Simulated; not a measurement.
# SnH6F2 (built from SMILES F.F.[SnH4]): search for a transition state

Is there a first-order saddle for this ligand exchange through a proton shuttle, which should form Sn1–F7, H6–F9, H2–H8 and break Sn1–H2, H6–F7, H8–F9, and which two structures does it connect?

Computed with an electronic-structure code, Gaussian basis. Level: PBE0-D4, def2-SVP first, then def2-TZVP.

41 further runs of the same task are left out: 41 set aside as unsound or not needed.

## (1) Starting geometry

The guess: 9 atoms, charge 0, spin multiplicity 1.

Atoms are counted from 1 here; the program's logs count them from 0.

Bond lengths: Sn1–H3 1.732 Å, Sn1–H4 1.691 Å, Sn1–H5 1.695 Å, Sn1–F7 2.330 Å. Angles: H3–Sn1–H4 118.6°, H3–Sn1–H5 106.8°, H3–Sn1–F7 140.5°, H4–Sn1–H5 114.1°, H4–Sn1–F7 92.4°, H5–Sn1–F7 78.2°.

Coordinates:

```mol
F2H6Sn
  3D, bonds by distance, orders not assigned

  9  4  0  0  0  0  0  0  0  0999 V2000
   -0.4079    0.1894   -1.2145 Sn  0  0
    0.2040   -1.3508    0.2978 H   0  0
    0.2459   -0.9518   -2.3414 H   0  0
   -2.0279    0.0356   -0.7529 H   0  0
    0.0073    1.7320   -1.7823 H   0  0
    0.5249    0.5946    1.6614 H   0  0
    0.1534    1.2894    0.7611 F   0  0
    0.4960   -1.0881    1.1953 H   0  0
    0.8043   -0.4502    2.1756 F   0  0
  1  3  8  0
  1  4  8  0
  1  5  8  0
  1  7  8  0
M  END
```

Distances that are to change: Sn1–F7 2.33 Å, H6–F9 1.20 Å, H2–H8 0.98 Å, Sn1–H2 2.24 Å, H6–F7 1.20 Å, H8–F9 1.21 Å.

## (2) Relaxing the guess with the reacting distances held

Input file hold/in.yaml:

```yaml
crystal:
  periodic: [false, false, false]
  atoms:
    - {symbol: Sn, position_ang: [-0.407900, 0.189400, -1.214500]}
    - {symbol: H, position_ang: [0.204000, -1.350800, 0.297800]}
    - {symbol: H, position_ang: [0.245900, -0.951800, -2.341400]}
    - {symbol: H, position_ang: [-2.027900, 0.035600, -0.752900]}
    - {symbol: H, position_ang: [0.007300, 1.732000, -1.782300]}
    - {symbol: H, position_ang: [0.524900, 0.594600, 1.661400]}
    - {symbol: F, position_ang: [0.153400, 1.289400, 0.761100]}
    - {symbol: H, position_ang: [0.496000, -1.088100, 1.195300]}
    - {symbol: F, position_ang: [0.804300, -0.450200, 2.175600]}
basis:
  gaussian: {orbitals: def2-SVP}
hamiltonian: {xc: pbe0, dispersion: d4}
relax: {f_tol: 0.08, max_steps: 120, escape_saddle: false, constraints: [{distance: [0, 6]}, {distance: [5, 8]}, {distance: [1, 7]}, {distance: [0, 1]}, {distance: [5, 6]}, {distance: [7, 8]}]}
```

No record of the launch command was kept for these runs.

Further steps of the session: Saddle search in the small basis; Saddle search in triple zeta; Checking the order of the point; Relaxing after a step of 0.30 Å one way along the mode; Relaxing after a step of 0.30 Å the other way along the mode.

**Question.** What will these runs give? Wanted: imaginary mode; barrier from the start side; barrier from the end side; energy of the step; pairs that change; zero-point energy at the saddle.

As calculated:

| quantity | value |
| --- | --- |
| imaginary mode | 907i cm⁻¹ |
| barrier from the start side | 23.2 kcal/mol |
| barrier from the end side | 30.6 kcal/mol |
| energy of the step | -7.4 kcal/mol |
| pairs that change | Sn1–F7 formed, H2–H8 formed, H6–F9 formed, Sn1–H2 broken, H6–F7 broken, H8–F9 broken |
| zero-point energy at the saddle | 1.282 eV |

**Reading.** The point has a single imaginary mode (907i cm⁻¹), as a transition state must. Going downhill both ways gives the intended start and end. At PBE0-D4/def2-TZVP the electronic barrier is 23.2 kcal/mol, about 39 kT at 298 K, and the step runs 7.4 kcal/mol downhill. A step off the saddle overshot and began above it in energy, so the link to its end is likely but not proven.

Run times: 173 of the runs behind this (inputs of 2 to 9 atoms) took 0.05 to 95 s of wall time each (median 0.66 s), on 4 threads (processor not recorded). For example: PBE0-D4/def2-TZVP relaxation (6 runs, 2 to 5 atoms), 0.1 to 3 s each; PBE0-D4/def2-SVP (9 atoms), 4.6 s; PBE0-D4/def2-TZVP vibrational analysis (9 runs, 2 to 9 atoms), 0.15 to 60 s each; PBE0-D4/def2-TZVP (2 runs, 9 atoms), 19 to 28 s each. Each time covers all that its run computed. The program was a development build.
